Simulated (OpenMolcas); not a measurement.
# Rh⁴⁺ in Cs2ZrCl6: CASSCF and CASPT2 levels and susceptibility

Aim: the ligand-field states of Rh⁴⁺ in this surrounding, its lowest levels with spin-orbit coupling and its magnetic susceptibility.

Method: state-averaged CASSCF and CASPT2, spin-orbit coupling by RASSI with atomic mean-field integrals. Code: OpenMolcas 26.06.

### Step 1. What is computed

```
Species                           : Rh⁴⁺ (rhodium, Z = 45, 41 electrons)
Basis                             : ANO-RCC-VDZP [6s5p3d1f], 151 functions with the ligands
Scalar Hamiltonian                : DKH2, point nucleus
Inactive shells                   : 1s 2s 2p 3s 3p 3d 4s 4p of the metal, and all ligand shells
Active space                      : 5 electrons in 5 orbitals (4d)
Some configurations of this space : 4d5
Orbitals                          : optimised for each spin and parity, averaged over all roots
```

The outer shells:

4d5
```
4d [↑ ][↑ ][↑ ][↑ ][↑ ]
```

Rh⁴⁺ is taken with its 6 nearest chloride ions at 2.232 Å, on the cation site of Cs2ZrCl6 (a = 10.407 Å). The rest of the host is ab initio model potentials to 7.6 Å and point charges beyond; the distance is set by hand, nothing relaxes, and no local charge compensation is placed. Ligand basis ANO-RCC-VDZP.

```xyz
15

Rh    0.0000    0.0000    0.0000
Cl    2.2320    0.0000    0.0000
Cl    0.0000    2.2320    0.0000
Cl   -2.2320    0.0000    0.0000
Cl    0.0000   -2.2320    0.0000
Cl    0.0000    0.0000    2.2320
Cl    0.0000    0.0000   -2.2320
Cs    2.6018   -2.6018   -2.6018
Cs   -2.6018    2.6018    2.6018
Cs    2.6018   -2.6018    2.6018
Cs   -2.6018    2.6018   -2.6018
Cs    2.6018    2.6018   -2.6018
Cs   -2.6018   -2.6018    2.6018
Cs    2.6018    2.6018    2.6018
Cs   -2.6018   -2.6018   -2.6018
```

The work runs as a chain of OpenMolcas steps in one folder; each step below is one input file. Labels, J, g values, rates, χT and fits are worked out afterwards by a script from the matrices that RASSI stores.

### Step 2. GATEWAY and SEWARD: basis and integrals

The input, a.inp:

```
&GATEWAY
Basis set
Rh.ANO-RCC-VDZP.
Rh1 0.0 0.0 0.0 Angstrom
End of basis
Basis set
Cl.ANO-RCC-VDZP.
L1 2.232000 0.000000 0.000000 Angstrom
L2 0.000000 2.232000 0.000000 Angstrom
L3 0.000000 0.000000 2.232000 Angstrom
End of basis
Basis set
Cs.EMB-AIMP.Seijo.0s.0s.ECP.Cs2ZrCl6.
PseudoCharge
* 4 symmetry-unique lattice sites within 7.6 angstrom
End of basis
Basis set
Cl.EMB-AIMP.Seijo.0s.0s.ECP.Cs2ZrCl6.
PseudoCharge
* 12 symmetry-unique lattice sites within 7.6 angstrom
End of basis
Basis set
Zr.EMB-AIMP.Seijo.0s.0s.ECP.Cs2ZrCl6.
PseudoCharge
* 6 symmetry-unique lattice sites within 7.6 angstrom
End of basis
Symmetry
XYZ
AngMom=0.0 0.0 0.0
AMFI
RICD
XField
1385 Angstrom 0
* Evjen-weighted lattice charges
&SEWARD
```

On the command line:

```
$ OMP_NUM_THREADS=1 MOLCAS_MEM=2457 MOLCAS_PROJECT=a pymolcas a.inp > a.log
```

What it wrote:

```text
Basis set label: RH.ANO-RCC...6S5P3D1F.

      Electronic valence basis set:
      ------------------
      Associated Effective Charge  45.000000 au
      Associated Actual Charge     45.000000 au
      Nuclear Model: Point charge

      Shell  nPrim  nBasis  Cartesian Spherical Contaminant
         s      21       6        X
         p      18       5        X
         d      13       3                 X
         f       6       1                 X
                  Relativistic Douglas-Kroll-Hess integrals:
                    - DKH order of Hamiltonian: 2
                    - DKH order of Properties : 0
                  Atomic mean-field integrals
```

### Step 3. Reference wave functions, sextets, 1 root

The input, a.inp:

```
&RASSCF
FileOrb=start.orb
Symmetry=1
Spin=6
nActEl=5 0 0
Inactive=36 36
Ras2=5 0
CIRoot=1 1 1
SDav=1
CIMx=300
Iter=150 100
PrWF=0.3
OrbListing=Nothing
MaxOrb=0
LevShft=1.0
>>> COPY $Project.JobIph JOB001
```

On the command line:

```
$ OMP_NUM_THREADS=1 MOLCAS_MEM=2457 MOLCAS_PROJECT=a pymolcas a.inp > a.log
```

start.orb holds start orbitals that the driver prepared beforehand, or those of the step before.

What it wrote, cut to the lines that bear on the results:

```text
[...]
      Number of active orbitals                  5
[...]
      Spin quantum number                      2.5
[...]
      Active orbitals                            5   0
[...]
      Number of CSFs                             1
      Number of root(s) required                 1
[...]
      Convergence after 20 iterations
[...]
      Natural orbitals and occupation numbers for root  1
      sym 1:   1.000000   1.000000   1.000000   1.000000   1.000000
::    RASSCF root number  1 Total energy:  -7546.05424505
```

### Step 4. CASSCF: quartets, 24 roots

The input, a.inp:

```
&RASSCF
FileOrb=start.orb
Symmetry=1
Spin=4
nActEl=5 0 0
Inactive=36 36
Ras2=5 0
CIRoot=24 24 1
SDav=24
CIMx=300
Iter=150 100
PrWF=0.3
OrbListing=Nothing
MaxOrb=0
LevShft=1.0
>>> COPY $Project.JobIph JOB002
```

What it wrote, cut to the lines that bear on the results:

```text
[...]
      Number of active orbitals                  5
[...]
      Spin quantum number                      1.5
[...]
      Active orbitals                            5   0
[...]
      Number of CSFs                            24
      Number of root(s) required                24
[...]
      Convergence after 15 iterations
[...]
      Natural orbitals and occupation numbers for root  1
      sym 1:   1.004910   0.993945   1.990781   1.001167   0.009197
      Natural orbitals and occupation numbers for root  2
      sym 1:   1.990688   1.005005   0.993848   1.001169   0.009290
      Natural orbitals and occupation numbers for root  3
      sym 1:   1.000098   0.999574   0.004406   1.995594   1.000329
::    RASSCF root number  1 Total energy:  -7546.10736980
::    RASSCF root number  2 Total energy:  -7546.10736980
::    RASSCF root number  3 Total energy:  -7546.10736980
[...]
::    RASSCF root number 21 Total energy:  -7545.81648057
::    RASSCF root number 22 Total energy:  -7545.79306782
::    RASSCF root number 23 Total energy:  -7545.79306782
::    RASSCF root number 24 Total energy:  -7545.79306782
```

### Step 5. Reference wave functions, doublets, 75 roots

The input, a.inp:

```
&RASSCF
FileOrb=start.orb
Symmetry=1
Spin=2
nActEl=5 0 0
Inactive=36 36
Ras2=5 0
CIRoot=75 75 1
SDav=75
CIMx=300
Iter=150 100
PrWF=0.3
OrbListing=Nothing
MaxOrb=0
LevShft=1.0
>>> COPY $Project.JobIph JOB003
```

On the command line:

```
$ OMP_NUM_THREADS=1 MOLCAS_MEM=2457 MOLCAS_PROJECT=a pymolcas a.inp > a.log
```

What it wrote, cut to the lines that bear on the results:

```text
[...]
      Number of active orbitals                  5
[...]
      Spin quantum number                      0.5
[...]
      Active orbitals                            5   0
[...]
      Number of CSFs                            75
      Number of root(s) required                75
[...]
      Convergence after 14 iterations
[...]
      Natural orbitals and occupation numbers for root  1
      sym 1:   1.989439   0.004134   1.006378   1.988832   0.011217
      Natural orbitals and occupation numbers for root  2
      sym 1:   1.986233   0.014191   1.986178   1.009624   0.003773
      Natural orbitals and occupation numbers for root  3
      sym 1:   1.989311   0.004136   0.011360   1.988633   1.006560
::    RASSCF root number  1 Total energy:  -7546.19085837
::    RASSCF root number  2 Total energy:  -7546.19085837
::    RASSCF root number  3 Total energy:  -7546.19085837
[...]
::    RASSCF root number 27 Total energy:  -7545.93096089
::    RASSCF root number 28 Total energy:  -7545.92209330
::    RASSCF root number 29 Total energy:  -7545.92209330
::    RASSCF root number 30 Total energy:  -7545.92209330
```

### Step 6. RASSI: spin-orbit coupling between the states

The input, a.inp:

```
&RASSI
NrOfJobIphs=3 1 24 75
1
1 2 3 4 5 6 7 8 9 10 11 12 13 14 15 16 17 18 19 20 21 22 23 24
1 2 3 4 5 6 7 8 9 10 11 12 13 14 15 16 17 18 19 20 21 22 23 24 25 26 27
28 29 30 31 32 33 34 35 36 37 38 39 40 41 42 43 44 45 46 47 48 49 50 51
52 53 54 55 56 57 58 59 60 61 62 63 64 65 66 67 68 69 70 71 72 73 74 75
IphNames
JOB001
JOB002
JOB003
EJob
SpinOrbit
DIPRint=1.0
SOCoupling=1000.0
Subsets=2
Property=9
'ANGMOM' 1 'ANGMOM' 2 'ANGMOM' 3 'MLTPL  1' 1 'MLTPL  1' 2 'MLTPL  1' 3
'AMFI' 1 'AMFI' 2 'AMFI' 3
SOProperty=3
'ANGMOM' 1 'ANGMOM' 2 'ANGMOM' 3
```

On the command line:

```
$ OMP_NUM_THREADS=1 MOLCAS_MEM=2457 MOLCAS_PROJECT=a pymolcas a.inp > a.log
```

What it wrote:

```text
SPIN-FREE ENERGIES:
  (Shifted by EMIN (a.u.) =      -7546.1908583705)

 SF State       Relative EMIN(au)   Rel lowest level(eV)    D:o, cm**(-1)

    26             0.0000000000        0.0000000000              0.0000
    27             0.0000000000        0.0000000000              0.0000
    28             0.0000000007        0.0000000180              0.0001
     4             0.0834885739        2.2718398321          18323.6240
     2             0.0834885739        2.2718398321          18323.6240
     3             0.0834885739        2.2718398321          18323.6240
     7             0.1065436598        2.8992006779          23383.6305
     5             0.1065436598        2.8992006779          23383.6305
     6             0.1065436598        2.8992006779          23383.6305
    29             0.1173035115        3.1919911584          25745.1449
    30             0.1173035115        3.1919911584          25745.1449
    31             0.1173035120        3.1919911728          25745.1451
    32             0.1226845268        3.3384160462          26926.1413
    33             0.1288540642        3.5062977090          28280.1982
    34             0.1288540642        3.5062977090          28280.1982
    35             0.1288540642        3.5062977090          28280.1982
     1             0.1366133254        3.7174379646          29983.1592
    36             0.1370465699        3.7292271467          30078.2454
    37             0.1370465699        3.7292271467          30078.2454
    38             0.1537064627        4.1825659263          33734.6692
    39             0.1537064627        4.1825659263          33734.6692
    40             0.1537064627        4.1825659263          33734.6692
    41             0.1549528417        4.2164816263          34008.2178
    42             0.1549528417        4.2164816263          34008.2178
    43             0.1549528417        4.2164816263          34008.2178
    44             0.1752104307        4.7677187040          38454.2447
    45             0.1995378681        5.4297020002          43793.5000
    46             0.1995378681        5.4297020002          43793.5000
     8             0.2051850210        5.5833688571          45032.9068
    10             0.2150015910        5.8504913363          47187.3949
     9             0.2150015910        5.8504913363          47187.3949
    13             0.2275273416        6.1913343737          49936.4794
    11             0.2275273416        6.1913343737          49936.4794
    12             0.2275273416        6.1913343737          49936.4794
    14             0.2289258472        6.2293896492          50243.4159
    15             0.2289258472        6.2293896492          50243.4159
    47             0.2417602509        6.5786315653          53060.2419
    48             0.2555052788        6.9526528295          56076.9269
    49             0.2555052788        6.9526528295          56076.9269
    50             0.2555052788        6.9526528295          56076.9269
Eigenvalues of complex Hamiltonian:
   -----------------------------------
  (Shifted by EMIN (a.u.) =      -7546.1908583705)

 SO State       Relative EMIN(au)   Rel lowest level(eV)    D:o, cm**(-1)

     1            -0.0065758145        0.0000000000              0.0000
     2            -0.0065758145        0.0000000000              0.0000
     3             0.0021270020        0.2368157012           1910.0474
     4             0.0021270020        0.2368157012           1910.0474
     5             0.0021270024        0.2368157131           1910.0475
     6             0.0021270024        0.2368157131           1910.0475
     7             0.0806602214        2.3738134671          19146.0968
     8             0.0806602214        2.3738134666          19146.0968
     9             0.0806602214        2.3738134666          19146.0968
    10             0.0806602214        2.3738134671          19146.0968
    11             0.0816146847        2.3997857386          19355.5773
    12             0.0816146847        2.3997857386          19355.5773
    13             0.0836105904        2.4540970987          19793.6280
    14             0.0836105904        2.4540970987          19793.6280
    15             0.0836105904        2.4540970991          19793.6280
    16             0.0836105904        2.4540970991          19793.6280
    17             0.0849994717        2.4918904836          20098.4522
    18             0.0849994717        2.4918904836          20098.4522
    19             0.1049226215        3.0340270080          24471.0781
    20             0.1049226215        3.0340270080          24471.0781
    21             0.1052512122        3.0429684159          24543.1955
    22             0.1052512122        3.0429684159          24543.1955
    23             0.1052512122        3.0429684165          24543.1955
    24             0.1052512122        3.0429684165          24543.1955
    25             0.1067118411        3.0827141530          24863.7664
    26             0.1067118411        3.0827141530          24863.7664
    27             0.1067118411        3.0827141526          24863.7664
    28             0.1067118411        3.0827141526          24863.7664
    29             0.1073206166        3.0992797787          24997.3772
    30             0.1073206166        3.0992797787          24997.3772
    31             0.1151731318        3.3129576026          26720.8051
    32             0.1151731318        3.3129576026          26720.8051
    33             0.1151731321        3.3129576119          26720.8052
    34             0.1151731321        3.3129576119          26720.8052
    35             0.1192510273        3.4239227924          27615.7997
    36             0.1192510273        3.4239227924          27615.7997
    37             0.1226462542        3.5163116237          28360.9659
    38             0.1226462542        3.5163116237          28360.9659
    39             0.1279292951        3.6600704888          29520.4593
    40             0.1279292951        3.6600704888          29520.4593
    41             0.1297073621        3.7084541585          29910.7000
Weights of the five most important spin-orbit-free states for each spin-orbit state.

 SO State  Total energy (au)           Spin-free states, spin, and weights
 -------------------------------------------------------------------------------------------------------
    1        -0.006576      26 0.5  0.3301   27 0.5  0.3301   28 0.5  0.3301    3 1.5  0.0023    2 1.5  0.0023
    2        -0.006576      26 0.5  0.3301   27 0.5  0.3301   28 0.5  0.3301    3 1.5  0.0023    2 1.5  0.0023
    3         0.002127      27 0.5  0.4969   26 0.5  0.4960    3 1.5  0.0013    2 1.5  0.0013    4 1.5  0.0013
    4         0.002127      27 0.5  0.4969   26 0.5  0.4960    3 1.5  0.0013    2 1.5  0.0013    4 1.5  0.0013
    5         0.002127      28 0.5  0.6618   26 0.5  0.1662   27 0.5  0.1654    4 1.5  0.0013    2 1.5  0.0013
    6         0.002127      28 0.5  0.6618   26 0.5  0.1662   27 0.5  0.1654    4 1.5  0.0013    2 1.5  0.0013
    7         0.080660       4 1.5  0.4722    2 1.5  0.4524    3 1.5  0.0313    1 2.5  0.0127    7 1.5  0.0090
    8         0.080660       3 1.5  0.6059    2 1.5  0.1849    4 1.5  0.1651    1 2.5  0.0127    5 1.5  0.0100
    9         0.080660       3 1.5  0.6060    2 1.5  0.1845    4 1.5  0.1655    1 2.5  0.0127    5 1.5  0.0100
   10         0.080660       4 1.5  0.4718    2 1.5  0.4528    3 1.5  0.0313    1 2.5  0.0127    7 1.5  0.0090
   11         0.081615       3 1.5  0.3243    4 1.5  0.3243    2 1.5  0.3243    1 2.5  0.0134   28 0.5  0.0023
   12         0.081615       3 1.5  0.3243    4 1.5  0.3243    2 1.5  0.3243    1 2.5  0.0134   28 0.5  0.0023
```

These steps took 53 s in all on 1 thread of Intel Xeon Platinum 8488C (Sapphire Rapids), shared host.

Spin-free states:

| state | degeneracy | E (cm-1) |
| --- | --- | --- |
| doublet | 3 | 0 |
| quartet | 3 | 18324 |
| quartet | 3 | 23384 |
| doublet | 3 | 25745 |
| doublet | 1 | 26926 |
| doublet | 3 | 28280 |
| 6A1 | 1 | 29983 |
| 2E | 2 | 30078 |
| doublet | 3 | 33735 |
| doublet | 3 | 34008 |
| doublet | 1 | 38454 |
| 2E | 2 | 43794 |
| quartet | 1 | 45033 |
| 4E | 2 | 47187 |
| 4T2 | 3 | 49936 |
| 4E | 2 | 50243 |
| 2A2 | 1 | 53060 |
| doublet | 3 | 56077 |
| quartet | 1 | 56952 |
| 2E | 2 | 57041 |
| 4T1 | 3 | 58076 |
| doublet | 3 | 58987 |
| doublet | 3 | 59343 |
| doublet | 1 | 60752 |

With spin-orbit coupling:

```tsv
E (cm-1)	Degeneracy	Label	2S+1	g
0.0	2		2	1.87 1.87 1.87
1910	4	Γ8	2	
19146	4	Γ8	4	
19356	2	Γ7	4	2.21 2.21 2.21
19794	4	Γ8	4	
20098	2	Γ6	4	3.10 3.10 3.10
24471	2		4	2.41 2.41 2.41
24543	4	Γ8	4	
24864	4	Γ8	4	
24997	2		4	2.74 2.74 2.74
26721	4	Γ8	2	
27616	2		2	0.09 0.09 0.09
28361	2		2	2.49 2.49 2.49
29520	2		2	1.62 1.62 1.62
29911	4	Γ8	2	
31468	4	Γ8	6	
31500	2	Γ7	6	3.32 3.32 3.32
31613	4	Γ8	2	
34542	4	Γ8	2	
35419	2		2	1.22 1.22 1.22
35628	4	Γ8	2	
35778	2		2	0.03 0.03 0.03
39875	2	Γ6	2	1.92 1.92 1.92
45275	4	Γ8	2
```

The table of states holds 24 of 43 computed; the rest, higher up, is left out. Principal g values are given for doublets only; a zero marks a field direction without first-order Zeeman splitting.

Powder χT (cm³ K/mol): 0.33 at 2 K, 0.33 at 5 K, 0.33 at 10 K, 0.34 at 20 K, 0.35 at 50 K, 0.38 at 100 K, 0.40 at 150 K, 0.43 at 200 K, 0.46 at 250 K, 0.48 at 300 K.

A ligand-field fit to the states below 45000 cm-1 gives 10Dq = 29845 cm-1, B = 563 cm-1 and C = 2252 cm-1 (C/B = 4.00), with a deviation of 724 cm-1.

The orbitals of the open shell are 55 to 73 % metal; the Mulliken charge of the metal is +0.32 e.

[end of part 1 of 2]
